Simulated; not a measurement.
**AcP (CsCl type): the equilibrium volume**

Aim: the volume at which the pressure of AcP (CsCl type) vanishes. The start comes from a prototype table, not from a measured structure.

Method: DFT r²SCAN, scalar-relativistic, plane waves, PAW (the target; the first runs use scalar-relativistic PBE).

### 1 The system as given

The structure is cubic, space group Pm-3m (No. 221). Conventional cell: a = 3.865 Å, b = 3.865 Å, c = 3.865 Å, α = 90.00°, β = 90.00°, γ = 90.00°. Around Ac (site symmetry m-3m) lie 8 P at 3.35 Å. Around P (site symmetry m-3m) lie 8 Ac at 3.35 Å.

Structure file:

```xyz
2
Lattice="3.8645 0.0000 0.0000 0.0000 3.8645 0.0000 0.0000 0.0000 3.8645" Properties=species:S:1:pos:R:3 pbc="T T T"
Ac    0.0000    0.0000    0.0000
P     1.9323    1.9323    1.9323
```

### 2 The first run (PBE, 6×6×6 mesh)

Input file input.yaml:

```yaml
crystal:
  lattice:
    - [3.8645382828, 0.0, 0.0]
    - [0.0, 3.8645382828, 0.0]
    - [0.0, 0.0, 3.8645382828]
  atoms:
    - { symbol: Ac, position: [0.0, 0.0, 0.0] }
    - { symbol: P, position: [0.5, 0.5, 0.5] }
basis:
  ecutwfc: 600
  ecutrho_ratio: 5
kpoints:
  mp_grid: { grid: [6, 6, 6] }
hamiltonian:
  xc: pbe
scf:
  occupations: { method: gaussian, width: 0.05 }
output:
  forces: true
  stress: true
  eigenvalues: true
```

Standard output:

```text
Warning: RAYON_NUM_THREADS=4 ignored (pool sized by the plan → 4); use --threads N
Engine: dft, x86_64-unknown-linux-gnu
Pseudopotentials: kind: paw
Pseudopotential: Ac, paw, valence charge 21, recommended cutoff 590 eV (normal), Ac.paw
Pseudopotential: P, paw, valence charge 5, recommended cutoff 420 eV (normal), P.paw
Functional definition: PBE
  parameter kappa = 0.804
  parameter beta = 0.06672455060314922
  exchange = pbe_x(kappa = kappa, mu = beta*pi^2/3)
  correlation = pbe_c(beta = beta)
Crystal: 2 atoms, lattice volume = 57.716 Å³
Basis set: ecut = 600 eV, 1935 PW (Γ), exchange–correlation on 72×72×72 points (8 copies of the dense FFT grid, shifted against one another)
Bands: 17, of which v1, the nominal top of the filled ones, is band 13 counted from 1 (12 counted from 0)
Symmetry: 48 space group operations
Space group: Pm-3m (ITA 221), of the structure as read, at distance tolerance 3.9e-5 Å
k-points: 20 of 216
Non-local potential: Ac, projectors of the file, l = 0: 3, l = 1: 3, l = 2: 3, l = 3: 3
Non-local potential: P, projectors of the file, l = 0: 2, l = 1: 2, l = 2: 2
PAW form: soft (Blöchl's): semilocal exchange-correlation on the pseudo side does not see the compensation charge
PAW one-centre angular grid: Ac, 590 points (default); XC on 64 Gauss nodes
PAW one-centre angular grid: P, 110 points (default); XC on 64 Gauss nodes
Initial density: superposition of atomic densities (chi_scale 0.1, normalization cell, long waves kept (reshape's long-wave potential 0.00 eV rms))
Initial wavefunctions: pseudopotential atomic-orbital guess
Functional: x = pbe(κ = 0.804, μ = 0.2195149727645171), c = pbe(β = 0.06672455060314922)
SCF iter   1: F=—  HF=-16792.467819 eV  |F-HF|=—  |Δ(HF+E_count)|=         —  Δρ=1.98e-2  dr2=3.08e-1  ethr=3.10e-3  ⟨swp⟩=10.6  Hψ=2549  notcnv=0
preconditioner: auto → Resta (q_TF=auto, 2.389 Å⁻¹)  ε∞=3.6  [insulator: Δε(μ)=0.162 eV  Ē_g=11.285 eV  σ=0.050 eV  W_gap=0.82  n_scr=18 (ndim 8)  ℏωp=18.3 eV  f_vac=0.000  D(μ)=0.93/eV (n_scr^D=6)  ε∞_Penn≈3.6]
SCF iter   2: F=—  HF=-16792.439614 eV  |F-HF|=—  |Δ(HF+E_count)|=   2.82e-2  Δρ=1.17e-2  dr2=8.12e-2  ethr=1.18e-3  ⟨swp⟩=2.1  Hψ=549  notcnv=0
preconditioner: auto → Kerker (q_TF=auto, 2.389 Å⁻¹)  [metal: Δε(μ)=0.038 eV  Ē_g=11.238 eV  σ=0.050 eV  W_gap=0.38  n_scr=18 (ndim 8)  ℏωp=18.3 eV  f_vac=0.000  D(μ)=1.70/eV (n_scr^D=18)]
SCF iter   3: F=—  HF=-16792.444270 eV  |F-HF|=—  |Δ(HF+E_count)|=   4.66e-3  Δρ=2.99e-3  dr2=5.28e-3  ethr=3.12e-4  ⟨swp⟩=2.4  Hψ=438  notcnv=0
SCF iter   4: F=—  HF=-16792.446154 eV  |F-HF|=—  |Δ(HF+E_count)|=   1.88e-3  Δρ=4.21e-4  dr2=7.33e-5  ethr=2.03e-5  ⟨swp⟩=2.3  Hψ=466  notcnv=0
SCF iter   5: F=—  HF=-16792.446294 eV  |F-HF|=—  |Δ(HF+E_count)|=   1.40e-4  Δρ=7.50e-5  dr2=2.70e-6  ethr=2.82e-7  ⟨swp⟩=2.1  Hψ=501  notcnv=0
SCF iter   6: F=-16792.446296 eV  HF=-16792.446296 eV  |F-HF|=6.90e-9  |Δ(HF+E_count)|=   1.92e-6  Δρ=1.11e-5  dr2=6.21e-8  ethr=3.85e-10  ⟨swp⟩=9.2  Hψ=2387  notcnv=0
SCF 1 converged in 6 iterations: F = -16792.446296 eV  dr2 = 6.21e-8
SCF converged after 6 iterations
Free energy (F): -16792.446296 eV
Harris-Foulkes:  -16792.446296 eV  (|F-HF|=6.90e-9)
Internal energy: -16792.444028 eV  (E = F + TS)
E sigma→0 (E₀):  -16792.445162 eV
Entropy (-TS):   -0.002268 eV (-1.134 meV/atom)
Fermi energy:    11.884482 eV
--- Per-component energies (eV) ---
  E_band       = -621.859696
  E_kinetic    = 464.671625
  E_local      = -3466.349883  (includes V_loc(G=0)·N_el)
  E_nonlocal   = 664.211948
  E_hartree    = 1221.558234
  E_xc         = -679.293376
  E_vxc        = -283.103051  (∫ρ·V_xc dr)
  E_paw        = -12220.206827  (= ΣΔE_a)
  E_vpaw       = -444.404264  (= ΣTr[D̂ρ^β])
  E_aug_tail   = 0.000647  (compensation charges beyond the density's cutoff)
  E_ewald      = -2777.036397
  E_smearing   = -0.002268  (= −TS)
  E_closure    = -0.000000  (closes the sum)
  Σ components = -16792.446296   (vs F -16792.446296, Δ=0.00e0)
--- Forces (eV/Å), atoms counted from 1 ---
  atom   1  Ac    -0.00000000    -0.00000000     0.00000000
  atom   2  P      0.00000000     0.00000000     0.00000000
  max |Σ_I F_I| component: 1.64e-31 eV/Å
--- Stress (GPa, compression-positive) ---
       -4.305211       0.000000       0.000000
       -0.000000      -4.305211       0.000000
        0.000000       0.000000      -4.305211
  P = ⅓ Tr σ = -4.3052 GPa (-43.052 kbar)
--- Band table (eV; the first three rows and the last of 20) ---
  k-point 0: bands = ["-62.5274", "-62.5274", "-62.5113", "-62.5113", "-62.5113", "-23.3465", "-2.6976", "-2.6976", "-2.6976", "2.1938", "11.5180", "11.5180", "12.0882", "12.0882", "12.0882", "14.5308", "16.7473"]
  k-point 1: bands = ["-62.5274", "-62.5273", "-62.5113", "-62.5113", "-62.5113", "-23.3349", "-3.0117", "-2.6703", "-2.6703", "2.5486", "10.3682", "11.6989", "11.8548", "11.8548", "12.7342", "15.8417", "16.3098"]
  k-point 2: bands = ["-62.5274", "-62.5270", "-62.5114", "-62.5114", "-62.5113", "-23.3116", "-3.5489", "-2.6148", "-2.6148", "3.2688", "8.7077", "11.4029", "11.4029", "12.1691", "14.7129", "15.3623", "16.3862"]
  k-point 19: bands = ["-62.5266", "-62.5266", "-62.5115", "-62.5115", "-62.5115", "-23.2109", "-3.3499", "-3.3499", "-3.3499", "3.8516", "8.5545", "8.5545", "8.5545", "16.6210", "16.6210", "16.6210", "17.7691"]
```

Run time: 2.1 s. Hardware: 4 threads of an x86-64 CPU, shared host; peak memory 0.47 GiB.

Read off: volume 28.858 Å³/atom, pressure -4.31 GPa, a metal on this mesh.

### 3 Next volume: 28.030 Å³/atom (PBE, 6×6×6 mesh)

input.yaml, as its differences from that of step 2:

```diff
@@ -2,5 +2,5 @@
   lattice:
-    - [3.8645382828, 0.0, 0.0]
-    - [0.0, 3.8645382828, 0.0]
-    - [0.0, 0.0, 3.8645382828]
+    - [3.8272062506, 0.0, 0.0]
+    - [0.0, 3.8272062506, 0.0]
+    - [0.0, 0.0, 3.8272062506]
   atoms:
```

Standard output:

```text
Warning: RAYON_NUM_THREADS=4 ignored (pool sized by the plan → 4); use --threads N
[... 9 set-up lines as earlier in the session ...]
Crystal: 2 atoms, lattice volume = 56.059 Å³
Basis set: ecut = 600 eV, 1863 PW (Γ), exchange–correlation on 72×72×72 points (8 copies of the dense FFT grid, shifted against one another)
Bands: 17, of which v1, the nominal top of the filled ones, is band 13 counted from 1 (12 counted from 0)
[... 1 set-up line as earlier in the session ...]
Space group: Pm-3m (ITA 221), of the structure as read, at distance tolerance 3.8e-5 Å
k-points: 20 of 216
[... 8 set-up lines as earlier in the session ...]
SCF iter   1: F=—  HF=-16792.503138 eV  |F-HF|=—  |Δ(HF+E_count)|=         —  Δρ=1.98e-2  dr2=2.88e-1  ethr=3.10e-3  ⟨swp⟩=10.2  Hψ=2495  notcnv=0
preconditioner: auto → Resta (q_TF=auto, 2.400 Å⁻¹)  ε∞=3.7  [insulator: Δε(μ)=0.179 eV  Ē_g=11.334 eV  σ=0.050 eV  W_gap=0.86  n_scr=18 (ndim 8)  ℏωp=18.6 eV  f_vac=0.000  D(μ)=0.92/eV (n_scr^D=6)  ε∞_Penn≈3.7]
SCF iter   2: F=—  HF=-16792.476866 eV  |F-HF|=—  |Δ(HF+E_count)|=   2.63e-2  Δρ=1.19e-2  dr2=8.20e-2  ethr=1.11e-3  ⟨swp⟩=2.0  Hψ=542  notcnv=0
preconditioner: auto → Kerker (q_TF=auto, 2.400 Å⁻¹)  [metal: Δε(μ)=0.039 eV  Ē_g=11.291 eV  σ=0.050 eV  W_gap=0.41  n_scr=18 (ndim 8)  ℏωp=18.6 eV  f_vac=0.000  D(μ)=1.50/eV (n_scr^D=6)]
SCF iter   3: F=—  HF=-16792.481348 eV  |F-HF|=—  |Δ(HF+E_count)|=   4.48e-3  Δρ=2.69e-3  dr2=3.85e-3  ethr=3.15e-4  ⟨swp⟩=2.6  Hψ=456  notcnv=0
SCF iter   4: F=—  HF=-16792.483019 eV  |F-HF|=—  |Δ(HF+E_count)|=   1.67e-3  Δρ=4.04e-4  dr2=6.79e-5  ethr=1.48e-5  ⟨swp⟩=3.0  Hψ=532  notcnv=0
SCF iter   5: F=—  HF=-16792.483133 eV  |F-HF|=—  |Δ(HF+E_count)|=   1.14e-4  Δρ=7.75e-5  dr2=1.92e-6  ethr=2.61e-7  ⟨swp⟩=2.0  Hψ=486  notcnv=0
SCF iter   6: F=-16792.483135 eV  HF=-16792.483135 eV  |F-HF|=2.01e-8  |Δ(HF+E_count)|=   2.38e-6  Δρ=1.42e-5  dr2=6.08e-8  ethr=3.85e-10  ⟨swp⟩=10.7  Hψ=2270  notcnv=0
SCF 1 converged in 6 iterations: F = -16792.483135 eV  dr2 = 6.08e-8
SCF converged after 6 iterations
Free energy (F): -16792.483135 eV
Harris-Foulkes:  -16792.483135 eV  (|F-HF|=2.01e-8)
Internal energy: -16792.481062 eV  (E = F + TS)
E sigma→0 (E₀):  -16792.482098 eV
Entropy (-TS):   -0.002074 eV (-1.037 meV/atom)
Fermi energy:    12.306352 eV
--- Per-component energies (eV) ---
  E_band       = -609.527399
  E_kinetic    = 465.852218
  E_local      = -3425.595548  (includes V_loc(G=0)·N_el)
  E_nonlocal   = 664.439332
  E_hartree    = 1207.005579
  E_xc         = -679.788862
  E_vxc        = -283.770245  (∫ρ·V_xc dr)
  E_paw        = -12220.269789  (= ΣΔE_a)
  E_vpaw       = -444.469067  (= ΣTr[D̂ρ^β])
  E_aug_tail   = 0.000678  (compensation charges beyond the density's cutoff)
  E_ewald      = -2804.124671
  E_smearing   = -0.002074  (= −TS)
  E_closure    = -0.000000  (closes the sum)
  Σ components = -16792.483135   (vs F -16792.483135, Δ=0.00e0)
--- Forces (eV/Å), atoms counted from 1 ---
  atom   1  Ac     0.00000000     0.00000000    -0.00000000
  atom   2  P      0.00000000     0.00000000     0.00000000
  max |Σ_I F_I| component: 9.86e-31 eV/Å
--- Stress (GPa, compression-positive) ---
       -2.780923       0.000000       0.000000
       -0.000000      -2.780923       0.000000
        0.000000       0.000000      -2.780923
  P = ⅓ Tr σ = -2.7809 GPa (-27.809 kbar)
--- Band table (eV; the first three rows and the last of 20) ---
  k-point 0: bands = ["-61.9952", "-61.9952", "-61.9784", "-61.9784", "-61.9784", "-22.8416", "-2.1820", "-2.1820", "-2.1820", "2.5215", "11.8837", "11.8837", "12.5314", "12.5314", "12.5314", "15.2082", "17.2263"]
  k-point 1: bands = ["-61.9952", "-61.9950", "-61.9784", "-61.9784", "-61.9784", "-22.8284", "-2.5325", "-2.1517", "-2.1517", "2.9074", "10.7800", "12.0707", "12.2840", "12.2840", "13.1545", "16.5161", "16.7652"]
  k-point 2: bands = ["-61.9952", "-61.9947", "-61.9785", "-61.9785", "-61.9784", "-22.8019", "-3.1217", "-2.0899", "-2.0899", "3.6803", "9.0800", "11.8056", "11.8056", "12.5602", "15.1839", "15.7723", "16.8632"]
  k-point 19: bands = ["-61.9943", "-61.9943", "-61.9786", "-61.9786", "-61.9786", "-22.6876", "-2.8894", "-2.8894", "-2.8894", "4.2546", "8.8580", "8.8580", "8.8580", "17.1495", "17.1495", "17.1495", "18.3233"]
```

Wall time 1.5 s (4 threads of an x86-64 CPU, shared host); peak memory 0.47 GiB.

In short: volume 28.030 Å³/atom, pressure -2.78 GPa, no gap.

### 4 Stepping to 26.798 Å³/atom (PBE, 6×6×6 mesh)

input.yaml, as its differences from that of step 3:

```diff
@@ -2,5 +2,5 @@
   lattice:
-    - [3.8272062506, 0.0, 0.0]
-    - [0.0, 3.8272062506, 0.0]
-    - [0.0, 0.0, 3.8272062506]
+    - [3.7703136178, 0.0, 0.0]
+    - [0.0, 3.7703136178, 0.0]
+    - [0.0, 0.0, 3.7703136178]
   atoms:
```

Standard output:

```text
Warning: RAYON_NUM_THREADS=4 ignored (pool sized by the plan → 4); use --threads N
[... 9 set-up lines as earlier in the session ...]
Crystal: 2 atoms, lattice volume = 53.596 Å³
Basis set: ecut = 600 eV, 1791 PW (Γ), exchange–correlation on 72×72×72 points (8 copies of the dense FFT grid, shifted against one another)
Bands: 17, of which v1, the nominal top of the filled ones, is band 13 counted from 1 (12 counted from 0)
[... 2 set-up lines as earlier in the session ...]
k-points: 20 of 216
[... 8 set-up lines as earlier in the session ...]
SCF iter   1: F=—  HF=-16792.524122 eV  |F-HF|=—  |Δ(HF+E_count)|=         —  Δρ=2.02e-2  dr2=2.73e-1  ethr=3.10e-3  ⟨swp⟩=10.2  Hψ=2519  notcnv=0
preconditioner: auto → Resta (q_TF=auto, 2.418 Å⁻¹)  ε∞=3.8  [insulator: Δε(μ)=0.164 eV  Ē_g=11.413 eV  σ=0.050 eV  W_gap=0.83  n_scr=18 (ndim 8)  ℏωp=19.0 eV  f_vac=0.000  D(μ)=0.79/eV (n_scr^D=0)  ε∞_Penn≈3.8]
SCF iter   2: F=—  HF=-16792.499320 eV  |F-HF|=—  |Δ(HF+E_count)|=   2.48e-2  Δρ=1.21e-2  dr2=7.88e-2  ethr=1.05e-3  ⟨swp⟩=2.1  Hψ=551  notcnv=0
preconditioner: auto → Kerker (q_TF=auto, 2.418 Å⁻¹)  [metal: Δε(μ)=0.030 eV  Ē_g=11.372 eV  σ=0.050 eV  W_gap=0.32  n_scr=18 (ndim 8)  ℏωp=19.0 eV  f_vac=0.000  D(μ)=1.36/eV (n_scr^D=6)]
SCF iter   3: F=—  HF=-16792.503821 eV  |F-HF|=—  |Δ(HF+E_count)|=   4.50e-3  Δρ=2.66e-3  dr2=3.47e-3  ethr=3.03e-4  ⟨swp⟩=2.4  Hψ=445  notcnv=0
SCF iter   4: F=—  HF=-16792.505366 eV  |F-HF|=—  |Δ(HF+E_count)|=   1.54e-3  Δρ=3.82e-4  dr2=5.51e-5  ethr=1.33e-5  ⟨swp⟩=2.9  Hψ=502  notcnv=0
SCF iter   5: F=—  HF=-16792.505448 eV  |F-HF|=—  |Δ(HF+E_count)|=   8.26e-5  Δρ=6.98e-5  dr2=1.53e-6  ethr=2.12e-7  ⟨swp⟩=2.0  Hψ=484  notcnv=0
SCF iter   6: F=-16792.505450 eV  HF=-16792.505450 eV  |F-HF|=6.93e-9  |Δ(HF+E_count)|=   2.04e-6  Δρ=1.02e-5  dr2=3.28e-8  ethr=3.85e-10  ⟨swp⟩=10.1  Hψ=2233  notcnv=0
SCF 1 converged in 6 iterations: F = -16792.505450 eV  dr2 = 3.28e-8
SCF converged after 6 iterations
Free energy (F): -16792.505450 eV
Harris-Foulkes:  -16792.505450 eV  (|F-HF|=6.93e-9)
Internal energy: -16792.503629 eV  (E = F + TS)
E sigma→0 (E₀):  -16792.504540 eV
Entropy (-TS):   -0.001821 eV (-0.911 meV/atom)
Fermi energy:    12.986863 eV
--- Per-component energies (eV) ---
  E_band       = -589.960668
  E_kinetic    = 467.775058
  E_local      = -3362.270078  (includes V_loc(G=0)·N_el)
  E_nonlocal   = 664.821212
  E_hartree    = 1184.559145
  E_xc         = -680.577505
  E_vxc        = -284.832006  (∫ρ·V_xc dr)
  E_paw        = -12220.374252  (= ΣΔE_a)
  E_vpaw       = -444.576383  (= ΣTr[D̂ρ^β])
  E_aug_tail   = 0.000662  (compensation charges beyond the density's cutoff)
  E_ewald      = -2846.437871
  E_smearing   = -0.001821  (= −TS)
  E_closure    = -0.000000  (closes the sum)
  Σ components = -16792.505450   (vs F -16792.505450, Δ=0.00e0)
--- Forces (eV/Å), atoms counted from 1 ---
  atom   1  Ac    -0.00000000     0.00000000     0.00000000
  atom   2  P      0.00000000    -0.00000000     0.00000000
  max |Σ_I F_I| component: 4.27e-31 eV/Å
--- Stress (GPa, compression-positive) ---
       -0.012563       0.000000       0.000000
       -0.000000      -0.012563       0.000000
        0.000000       0.000000      -0.012563
  P = ⅓ Tr σ = -0.0126 GPa (-0.126 kbar)
--- Band table (eV; the first three rows and the last of 20) ---
  k-point 0: bands = ["-61.1508", "-61.1508", "-61.1332", "-61.1332", "-61.1332", "-22.0444", "-1.3653", "-1.3653", "-1.3653", "3.0450", "12.4636", "12.4636", "13.2409", "13.2409", "13.2409", "16.2973", "17.9842"]
  k-point 1: bands = ["-61.1508", "-61.1506", "-61.1332", "-61.1332", "-61.1332", "-22.0283", "-1.7799", "-1.3296", "-1.3296", "3.4846", "11.4387", "12.6602", "12.9703", "12.9703", "13.8206", "17.4854", "17.6018"]
  k-point 2: bands = ["-61.1508", "-61.1502", "-61.1333", "-61.1333", "-61.1332", "-21.9960", "-2.4567", "-1.2568", "-1.2568", "4.3434", "9.6787", "12.4476", "12.4476", "13.1802", "15.9293", "16.4205", "17.6186"]
  k-point 19: bands = ["-61.1496", "-61.1496", "-61.1334", "-61.1334", "-61.1334", "-21.8572", "-2.1646", "-2.1646", "-2.1646", "4.8942", "9.3410", "9.3410", "9.3410", "17.9884", "17.9884", "17.9884", "19.1967"]
```

Wall time 1.8 s (4 threads of an x86-64 CPU, shared host); peak memory 0.46 GiB.

Result: volume 26.798 Å³/atom, pressure -0.01 GPa, no gap.

### 5 First run at r²SCAN

input.yaml, as its differences from that of step 4:

```diff
@@ -12,5 +12,5 @@
 kpoints:
-  mp_grid: { grid: [6, 6, 6] }
+  mp_grid: { grid: [10, 10, 10] }
 hamiltonian:
-  xc: pbe
+  xc: r2scan
 scf:
```

Standard output:

```text
Warning: RAYON_NUM_THREADS=4 ignored (pool sized by the plan → 4); use --threads N
[... 3 set-up lines as earlier in the session ...]
Pseudopotential: P, paw, valence charge 5, recommended cutoff 500 eV (meta_gga), P.paw
Functional definition: r2SCAN
  parameter k0 = 0.174
  parameter k1 = 0.065
  parameter a1 = 4.9479
  exchange = r2scan_x(k0 = k0, k1 = k1, a1 = a1)
  correlation = r2scan_c
Crystal: 2 atoms, lattice volume = 53.596 Å³
Basis set: ecut = 600 eV, 1791 PW (Γ), exchange–correlation on 144×144×144 points (64 copies of the dense FFT grid, shifted against one another)
Bands: 17, of which v1, the nominal top of the filled ones, is band 13 counted from 1 (12 counted from 0)
[... 2 set-up lines as earlier in the session ...]
k-points: 56 of 1000
[... 3 set-up lines as earlier in the session ...]
PAW frozen core: Ac, regenerated for the run's functional (the file was generated under x = pbe(κ = 0.804, μ = 0.2195149727645171), c = pbe(β = 0.06672455060314922))
PAW frozen core: P, regenerated for the run's functional (the file was generated under x = pbe(κ = 0.804, μ = 0.2195149727645171), c = pbe(β = 0.06672455060314922))
PAW one-centre angular grid: Ac, 590 points (default); XC on 224 Gauss nodes
PAW one-centre angular grid: P, 302 points (default); XC on 160 Gauss nodes
[... 2 set-up lines as earlier in the session ...]
Functional: x = r2scan, c = r2scan; τ floored in thin density (d = 2e-4 eV/Å³)
iter 1 solved again at ethr=1.51e-3 eV; its pass at ethr=3.10e-3 eV (dr2=3.94e-1 eV) is discarded
SCF iter   1: F=—  HF=-16804.320369 eV  |F-HF|=—  |Δ(HF+E_count)|=         —  Δρ=2.23e-2  dr2=3.93e-1  dr2_τ=1.02e-2  ethr=1.51e-3  ⟨swp⟩=1.2  Hψ=8541  notcnv=0
preconditioner: auto → Resta (q_TF=auto, 2.418 Å⁻¹)  ε∞=3.5  [insulator: Δε(μ)=0.103 eV  Ē_g=12.094 eV  σ=0.050 eV  W_gap=0.52  n_scr=18 (ndim 8)  ℏωp=19.0 eV  f_vac=0.000  D(μ)=0.48/eV (n_scr^D=0)  ε∞_Penn≈3.5]
SCF iter   2: F=—  HF=-16804.513320 eV  |F-HF|=—  |Δ(HF+E_count)|=   1.93e-1  Δρ=1.46e-2  dr2=1.42e-1  dr2_τ=2.22e-3  ethr=1.51e-3  ⟨swp⟩=3.1  Hψ=1590  notcnv=0
SCF iter   3: F=—  HF=-16804.569378 eV  |F-HF|=—  |Δ(HF+E_count)|=   5.61e-2  Δρ=2.25e-3  dr2=2.85e-3  dr2_τ=1.44e-4  ethr=5.45e-4  ⟨swp⟩=3.4  Hψ=1763  notcnv=0
SCF iter   4: F=—  HF=-16804.571252 eV  |F-HF|=—  |Δ(HF+E_count)|=   1.87e-3  Δρ=6.49e-4  dr2=4.25e-4  dr2_τ=1.55e-5  ethr=1.10e-5  ⟨swp⟩=2.1  Hψ=1595  notcnv=0
SCF iter   5: F=—  HF=-16804.571293 eV  |F-HF|=—  |Δ(HF+E_count)|=   4.03e-5  Δρ=1.58e-4  dr2=2.13e-5  dr2_τ=5.53e-7  ethr=1.64e-6  ⟨swp⟩=2.0  Hψ=1176  notcnv=0
SCF iter   6: F=—  HF=-16804.571305 eV  |F-HF|=—  |Δ(HF+E_count)|=   1.24e-5  Δρ=3.12e-5  dr2=5.18e-7  dr2_τ=1.16e-8  ethr=8.18e-8  ⟨swp⟩=2.0  Hψ=1393  notcnv=0
SCF iter   7: F=-16804.571305 eV  HF=-16804.571305 eV  |F-HF|=6.26e-10  |Δ(HF+E_count)|=   3.15e-7  Δρ=3.15e-6  dr2=6.51e-9  dr2_τ=1.65e-10  ethr=3.85e-10  ⟨swp⟩=10.2  Hψ=6252  notcnv=0
SCF 1 converged in 7 iterations: F = -16804.571305 eV  dr2 = 6.51e-9
SCF converged after 7 iterations
Free energy (F): -16804.571305 eV
Harris-Foulkes:  -16804.571305 eV  (|F-HF|=6.26e-10)
Internal energy: -16804.570743 eV  (E = F + TS)
E sigma→0 (E₀):  -16804.571024 eV
Entropy (-TS):   -0.000562 eV (-0.281 meV/atom)
Fermi energy:    13.132770 eV
--- Per-component energies (eV) ---
  E_band       = -612.699648
  E_kinetic    = 467.109721
  E_local      = -3354.411049  (includes V_loc(G=0)·N_el)
  E_nonlocal   = 661.481810
  E_hartree    = 1180.347254
  E_xc         = -663.789836
  E_vxc        = -316.318181  (∫ρ·V_xc dr)
  E_paw        = -12249.105587  (= ΣΔE_a)
  E_vpaw       = -449.784071  (= ΣTr[D̂ρ^β])
  E_aug_tail   = 0.000659  (compensation charges beyond the density's cutoff)
  E_vtau       = 18.527422  (kinetic-family band-sum trace: ∫τ·v_τ [+ j·A + Jᵃ·Aᵃ] dr)
  E_ewald      = -2846.437871
  E_core_change = 0.234154  (= ΣΔE_core)
  E_smearing   = -0.000562  (= −TS)
  E_closure    = -0.000000  (closes the sum)
  Σ components = -16804.571305   (vs F -16804.571305, Δ=0.00e0)
--- Forces (eV/Å), atoms counted from 1 ---
  atom   1  Ac     0.00000000     0.00000000     0.00000000
  atom   2  P      0.00000000    -0.00000000    -0.00000000
  max |Σ_I F_I| component: 2.63e-31 eV/Å
--- Stress (GPa, compression-positive) ---
        0.474697       0.000000       0.000000
        0.000000       0.474697       0.000000
        0.000000       0.000000       0.474697
  P = ⅓ Tr σ = 0.4747 GPa (4.747 kbar)
--- Band table (eV; the first three rows and the last of 56) ---
  k-point 0: bands = ["-62.7399", "-62.7399", "-62.7174", "-62.7174", "-62.7174", "-23.0791", "-2.0035", "-2.0035", "-2.0035", "2.6261", "12.7291", "12.7291", "13.2437", "13.2437", "13.2437", "17.1375", "18.4603"]
  k-point 1: bands = ["-62.7399", "-62.7399", "-62.7175", "-62.7175", "-62.7174", "-23.0727", "-2.1710", "-1.9895", "-1.9895", "2.8038", "12.2033", "12.8047", "13.1347", "13.1347", "13.5549", "17.6808", "18.1616"]
  k-point 2: bands = ["-62.7399", "-62.7396", "-62.7175", "-62.7175", "-62.7174", "-23.0557", "-2.5641", "-1.9527", "-1.9527", "3.2470", "11.1102", "12.8535", "12.8535", "13.0243", "14.4684", "17.7288", "17.9655"]
  k-point 55: bands = ["-62.7386", "-62.7386", "-62.7177", "-62.7177", "-62.7177", "-22.8821", "-2.7866", "-2.7866", "-2.7866", "4.5456", "9.1972", "9.1972", "9.1972", "18.4678", "18.4678", "18.4678", "19.6905"]
```

It took 4.8 s on 4 threads of an x86-64 CPU, shared host; peak memory 0.7 GiB.

Result: volume 26.798 Å³/atom, pressure 0.47 GPa, no gap.

(Part 1 of 2 ends here.)
